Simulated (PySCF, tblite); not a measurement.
# BrH₉SeSi₄: geometry, infrared bands and NMR shifts

Aim: predict the infrared bands and NMR shifts of BrH₉SeSi₄ (`[SiH3][Se][Si]([SiH3])([SiH3])Br`).

Programs: tblite 0.8.0 and PySCF 2.14.0, with density-fitted response routines of our own. Each step states its level of theory. These are calculated values for one molecule in the gas phase, unless marked as measured. Atoms count from 0, in the outputs and in this text.

## (1) The starting structure

15 atoms, charge 0, multiplicity 1; geometry from: force field or distance geometry start.

Bonds of the start (Å): Si0–Se1 2.30, Se1–Si2 2.29, Si2–Si3 2.25, Si2–Si4 2.24, Si2–Br5 2.25, Si0–H6 1.47, Si0–H7 1.48, Si0–H8 1.47, Si3–H9 1.46, Si3–H10 1.48, Si3–H11 1.47, Si4–H12 1.47, Si4–H13 1.48, Si4–H14 1.47.

## (2) Optimising the geometry with GFN2-xTB

The job: settings as JSON, then the geometry in Å.

```
{"job": {"kind": "relax", "xc": "GFN2-xTB", "basis": "xTB"}, "charge": 0, "multiplicity": 1}
Si     2.720900    -0.499500    -0.627000
Se     1.046900     0.836100    -1.469900
Si    -0.259700     0.570000     0.393700
Si    -2.141200     1.756900     0.079300
Si    -0.837700    -1.569400     0.691600
Br     0.771600     1.349600     2.230300
H      3.873500    -0.434000    -1.530600
H      3.125000    -0.025200     0.711200
H      2.251100    -1.891400    -0.548100
H     -1.804000     3.166500    -0.092300
H     -3.007900     1.594800     1.265500
H     -2.843300     1.245500    -1.103000
H      0.342100    -2.348800     1.077100
H     -1.398000    -2.096100    -0.568700
H     -1.843600    -1.647200     1.756700
```

Run with:

```console
> OMP_NUM_THREADS=1 python probes_run.py task.json out
```

This one command runs all jobs of the session in turn.

The log of the run:

```text
step      E/eV     max force
  0    -512.50849    1.644
  1    -512.58321    0.851
  2    -512.64800    0.513
  3    -512.67632    0.480
  4    -512.71249    0.461
  5    -512.73549    0.373
  6    -512.75475    0.384
  7    -512.77112    0.358
  8    -512.78792    0.334
  9    -512.80685    0.383
 10    -512.82099    0.241
 11    -512.82821    0.208
 12    -512.83395    0.179
 13    -512.84046    0.171
 14    -512.84664    0.196
 15    -512.85145    0.197
 16    -512.85484    0.136
 17    -512.85769    0.151
 18    -512.85985    0.094
 19    -512.86119    0.135
 20    -512.86240    0.143
 21    -512.86436    0.153
 22    -512.86768    0.222
 23    -512.87219    0.225
 24    -512.87614    0.153
 25    -512.87844    0.133
 26    -512.88014    0.100
 27    -512.88229    0.170
 28    -512.88502    0.181
 29    -512.88805    0.206
 30    -512.89077    0.193
 31    -512.89303    0.117
 32    -512.89456    0.084
 33    -512.89529    0.068
 34    -512.89567    0.062
 35    -512.89604    0.056
 36    -512.89663    0.080
 37    -512.89767    0.117
 38    -512.89906    0.124
 39    -512.90022    0.086
 40    -512.90089    0.067
 41    -512.90130    0.059
 42    -512.90178    0.062
 43    -512.90254    0.078
 44    -512.90356    0.090
 45    -512.90465    0.115
 46    -512.90567    0.110
 47    -512.90650    0.074
 48    -512.90713    0.046
 49    -512.90760    0.050
 50    -512.90807    0.069
 51    -512.90866    0.076
 52    -512.90945    0.072
 53    -512.91020    0.057
 54    -512.91062    0.041
 55    -512.91079    0.041
 56    -512.91092    0.038
 57    -512.91110    0.033
 58    -512.91141    0.044
 59    -512.91181    0.065
 60    -512.91214    0.061
 61    -512.91231    0.037
 62    -512.91239    0.021
 63    -512.91244    0.018
 64    -512.91250    0.027
 65    -512.91256    0.034
 66    -512.91262    0.029
 67    -512.91269    0.025
 68    -512.91276    0.019
 69    -512.91281    0.016
 70    -512.91284    0.014
 71    -512.91287    0.013
 72    -512.91292    0.021
 73    -512.91300    0.035
 74    -512.91316    0.050
 75    -512.91339    0.056
 76    -512.91361    0.040
 77    -512.91372    0.015
 78    -512.91376    0.017
 79    -512.91378    0.018
 80    -512.91383    0.018
 81    -512.91390    0.026
 82    -512.91400    0.028
 83    -512.91408    0.022
 84    -512.91412    0.010
 85    -512.91414    0.009
```


Step by step: (not every step is listed)

```tsv
step	energy from step 0 (eV)	largest force (eV/Å)
0	0.0000	1.6445
1	-0.0747	0.8513
2	-0.1395	0.5125
3	-0.1678	0.4798
4	-0.2040	0.4611
5	-0.2270	0.3726
6	-0.2463	0.3839
7	-0.2626	0.3576
8	-0.2794	0.3343
15	-0.3430	0.1967
22	-0.3592	0.2224
29	-0.3796	0.2062
36	-0.3881	0.0799
43	-0.3940	0.0784
50	-0.3996	0.0691
57	-0.4026	0.0334
64	-0.4040	0.0267
71	-0.4044	0.0132
78	-0.4053	0.0170
80	-0.4053	0.0179
81	-0.4054	0.0257
82	-0.4055	0.0284
83	-0.4056	0.0217
84	-0.4056	0.0100
85	-0.4056	0.0093
```

Distances of close pairs at the start and the end, largest changes first:

```tsv
bond	before (Å)	after (Å)	change (Å)
Si2–Si4	2.236	2.356	+0.120
Si2–Si3	2.247	2.357	+0.110
Se1–Si2	2.292	2.371	+0.080
Si2–Br5	2.246	2.291	+0.045
Si0–Se1	2.301	2.269	-0.033
Si0–H7	1.476	1.455	-0.021
Si0–H6	1.466	1.451	-0.015
Si4–H13	1.476	1.462	-0.014
```

The final coordinates are the input of the step that follows.

## (3) Infrared spectrum with GFN2-xTB

The job: settings as JSON, then the geometry in Å.

```
{"job": {"kind": "ir", "xc": "GFN2-xTB", "basis": "xTB"}, "charge": 0, "multiplicity": 1}
Si     2.865281    -0.448682    -0.709842
Se     0.988343     0.639273    -1.373053
Si    -0.535159     0.412960     0.429615
Si    -2.173368     2.051785     0.000049
Si    -0.861010    -1.883358     0.845951
Br     0.588894     1.153193     2.283928
H      3.821724    -0.121592    -1.751422
H      3.230202     0.053682     0.605680
H      2.531098    -1.869975    -0.664823
H     -1.620754     3.400078    -0.115494
H     -3.109057     2.013241     1.125692
H     -2.880075     1.683991    -1.224758
H      0.338496    -2.531272     1.382284
H     -1.252374    -2.545500    -0.397471
H     -1.936653    -1.999835     1.829511
```

The log of the run:

```text
mode    cm-1     km/mol
  1      13.5      2.69
  2      28.2      0.05
  3      37.8      0.56
  4      59.3      0.24
  5      65.3      1.09
  6      80.4      4.21
  7      81.1      0.45
  8      86.7      1.69
  9      98.7      7.57
 10     115.9     14.02
 11     228.2     35.95
 12     318.9     68.93
 13     362.9     11.79
 14     381.0     47.26
 15     392.3      0.10
 16     426.8      1.40
 17     455.0      3.06
 18     461.8      2.97
 19     482.5      7.60
 20     531.2     34.34
 21     543.3     26.82
 22     724.1    838.93
 23     749.3    765.36
 24     753.2    109.33
 25     762.6    100.88
 26     772.1    255.23
 27     775.6    340.81
 28     777.0    128.24
 29     783.0    161.15
 30     794.2    147.91
 31    2242.8     83.90
 32    2252.6    115.13
 33    2264.7    109.13
 34    2270.5     12.16
 35    2275.1    412.84
 36    2279.2    206.31
 37    2281.7    427.37
 38    2335.1    176.36
 39    2364.9    289.11
```

Which atoms move in the most intense modes:

```tsv
cm⁻¹	km/mol	atoms
724	838.9	H13 17 %, H12 16 %, H11 15 %, H14 14 %
749	765.4	H8 17 %, H6 16 %, H9 12 %, H10 11 %
772	255.2	H13 26 %, H14 18 %, H8 18 %, H6 16 %
776	340.8	H11 31 %, H10 26 %, H14 15 %, H13 13 %
2275	412.8	H9 34 %, H14 29 %, H8 16 %
2279	206.3	H8 69 %, H14 19 %
2282	427.4	H11 59 %, H9 23 %, H13 11 %
2365	289.1	H6 94 %
```

## (4) NMR shieldings: PBE0/pcSseg-1

Same as in step 3 but for these lines:

```diff
@@ -1,2 +1,2 @@
-{"job": {"kind": "ir", "xc": "GFN2-xTB", "basis": "xTB"}, "charge": 0, "multiplicity": 1}
+{"job": {"kind": "nmr", "xc": "PBE0", "basis": "pcSseg-1"}, "charge": 0, "multiplicity": 1}
 Si     2.865281    -0.448682    -0.709842
```

With the program's defaults for keys left out, this is: GIAO PBE0/pcSseg-1 NMR shielding, non-relativistic, gas phase.

The log of the run:

```text
coarse grid: 62560 points
cycle   1  E = -6137.4866345904  dE = -2.185e+00  |g| = 9.528e-01  |ddm| = 3.787e+00
cycle   2  E = -6137.4870703214  dE = -4.357e-04  |g| = 4.990e-01  |ddm| = 8.762e-01
cycle   3  E = -6137.5138968408  dE = -2.683e-02  |g| = 2.061e-01  |ddm| = 7.796e-01
cycle   4  E = -6137.5283024317  dE = -1.441e-02  |g| = 5.611e-02  |ddm| = 3.443e-01
cycle   5  E = -6137.5288977928  dE = -5.954e-04  |g| = 4.718e-03  |ddm| = 6.185e-02
cycle   6  E = -6137.5289028576  dE = -5.065e-06  |g| = 1.969e-03  |ddm| = 1.017e-02
final grid: 122200 points
cycle   7  E = -6137.5289413694  dE =  4.090e-07  |g| = 2.420e-03  |ddm| = 7.167e-03
cycle   8  E = -6137.5289404156  dE =  9.538e-07  |g| = 3.095e-03  |ddm| = 8.102e-03
cycle   9  E = -6137.5289430209  dE = -2.605e-06  |g| = 2.055e-04  |ddm| = 4.515e-03
cycle  10  E = -6137.5289430323  dE = -1.139e-08  |g| = 2.323e-05  |ddm| = 2.933e-04
cycle  11  E = -6137.5289430324  dE = -1.473e-10  |g| = 1.048e-05  |ddm| = 5.097e-05
converged SCF energy = -6137.5289430324

GIAO shielding tensors (ppm)
atom      isotropic    diamagn.    paramagn.     s11        s22        s33       span
  0 Si     418.012     880.339    -462.327    391.095    411.311    451.632     60.537
  1 Se    2137.916    3005.368    -867.452   1767.209   2157.791   2488.747    721.539
  2 Si     308.765     878.829    -570.063    239.043    323.127    364.125    125.082
  3 Si     441.427     879.413    -437.986    413.560    437.304    473.416     59.856
  4 Si     444.104     880.191    -436.086    411.304    442.238    478.772     67.468
  5 Br    2566.005    3126.645    -560.640   2290.155   2642.891   2764.971    474.816
  6 H       27.138      28.905      -1.767     22.546     24.500     34.367     11.821
  7 H       26.672      29.590      -2.918     21.352     27.206     31.459     10.107
  8 H       26.817      29.611      -2.794     22.081     25.096     33.272     11.190
  9 H       27.690      28.570      -0.880     24.184     26.212     32.674      8.490
 10 H       27.775      28.392      -0.617     23.928     25.812     33.584      9.656
 11 H       27.888      28.715      -0.828     23.952     25.811     33.900      9.948
 12 H       27.535      29.529      -1.994     24.086     26.758     31.763      7.677
 13 H       27.864      29.286      -1.421     24.034     25.869     33.690      9.656
 14 H       27.859      28.960      -1.101     24.026     25.781     33.770      9.744
```

It took 2 min on 1 thread of Arm Neoverse N1, shared host; peak memory 1.1 GiB.

The references, computed at this level on geometries of the same kind, shield at (ppm): ¹H TMS 31.72, ²⁹Si TMS 349.2, ⁷⁷Se Me2Se 1758, ⁷⁹Br HBr 2622. Their shielding less the atom's gives the shift. The references are single molecules in the gas phase. Atoms listed in one row are averaged.

```tsv
atoms	environment	σ (ppm)	δ (ppm)
H6, H7, H8	hydrogen on a silicon bonded to Se	26.88	4.84
H9, H10, H11, H12, H13, H14	hydrogen on a silicon bonded to Si	27.77	3.95
Si2	silicon bonded to Br, Se, 2 Si	308.8	40.4
Si0	silicon bonded to Se, 3 H	418.0	-68.9
Si3, Si4	silicon bonded to Si, 3 H	442.8	-93.6
Se1	selenium bonded to 2 Si	2138	-380
Br5	bromine bonded to Si	2566	56
```

Charges from the same density, by scheme (e):

```tsv
atoms	Mulliken	IAO	Hirshfeld	ESP fit
Si0	0.52	0.50	0.27	0.24
Se1	-0.59	-0.35	-0.16	-0.27
Si2	0.25	0.29	0.16	-0.02
Si3, Si4	0.31	0.33	0.22	0.31
Br5	-0.35	-0.27	-0.13	-0.14
```

Mayer bond orders: Si0–Se1 0.91, Se1–Si2 0.94, Si2–Si3 0.86, Si2–Si4 0.84, Si2–Br5 0.85.

The fields below are evaluated on a grid from the run's orbitals.

Frontier orbitals at PBE0/pcSseg-1, with the share of their density that lies nearest to each atom:

```tsv
orbital	energy (eV)	lies on
HOMO	-6.87	Se1 76 %
LUMO	-1.30	Si2 34 %; Br5 10 %; Si3, Si4 about 9 % each
```

ELF in a plane through or near 5 of the atoms.

Ten even steps from '0' (0.00) to '9' (1.00):
```
0000000000000000000000000000
0000000000000000000000000000
0000000000000000000000000000
0000000000000000000221000000
0000000000012200008999300000
0000122100156520019999710000
0000234332256510018999400000
0000134234344422244334310000
0000022123323432585017995000
0000024332102426188489999200
0000036641002314055389998100
0000036620003787641027983000
0000001000565578520000100000
0000000008998114630000000000
0000000049999239996000000000
0000000028997399999200000000
0000000001321169995000000000
0000000000000014530000000000
0000000000000000000000000000
0000000000000000000000000000
```
The map spans 12.8 Å across and 11.3 Å up, centred on the molecule. Atoms in the plane (x, y in Å): Si2 (0.7, 0.0), H9 (2.9, 2.4), H10 (3.8, 0.2), H12 (-1.3, -2.5), H14 (1.0, -3.0).

On the surface of density 0.002 e/bohr³ the electrostatic potential runs from -0.80 V near Se1 to 1.44 V near Si2.

## (5) Summary of results

```
                                                                quantity                   value
                               strongest single infrared mode (GFN2-xTB)    724 cm⁻¹, 839 km/mol
                                            zero-point energy (GFN2-xTB)           46.8 kcal/mol
  ¹H shifts against TMS (PBE0/pcSseg-1, means over atoms taken as alike)          4.84, 3.95 ppm
²⁹Si shifts against TMS (PBE0/pcSseg-1, means over atoms taken as alike)  40.4, -68.9, -93.6 ppm
                               ⁷⁷Se shifts against Me2Se (PBE0/pcSseg-1)                -380 ppm
                                 ⁷⁹Br shifts against HBr (PBE0/pcSseg-1)                  56 ppm
                                   surface potential, least and greatest      -0.80 V and 1.44 V
```

In words: Over 85 steps the energy fell by 0.406 eV; of the close pairs, Si2–Si4 changed most, 2.236 to 2.356 Å. All 39 modes are real, so the xTB geometry is a minimum. The strongest single mode, at 724 cm⁻¹, has its largest shares on H13, H12, H11 and H14 (the list is cut at 4 atoms). GFN2-xTB is a fitted tight-binding method: band positions and strengths are rough. Its intensities can rank the bands wrongly. At PBE0/pcSseg-1: Shielding is most anisotropic at Se1 (span 722 ppm, paramagnetic term -867 ppm). At PBE0/pcSseg-1, counted by nearest atom on the grid, the HOMO lies on Se1 76 %, the LUMO on Si2 34 %; Br5 10 %. Spin-orbit coupling is left out, which matters for shieldings and couplings at and beside the heavy atoms.
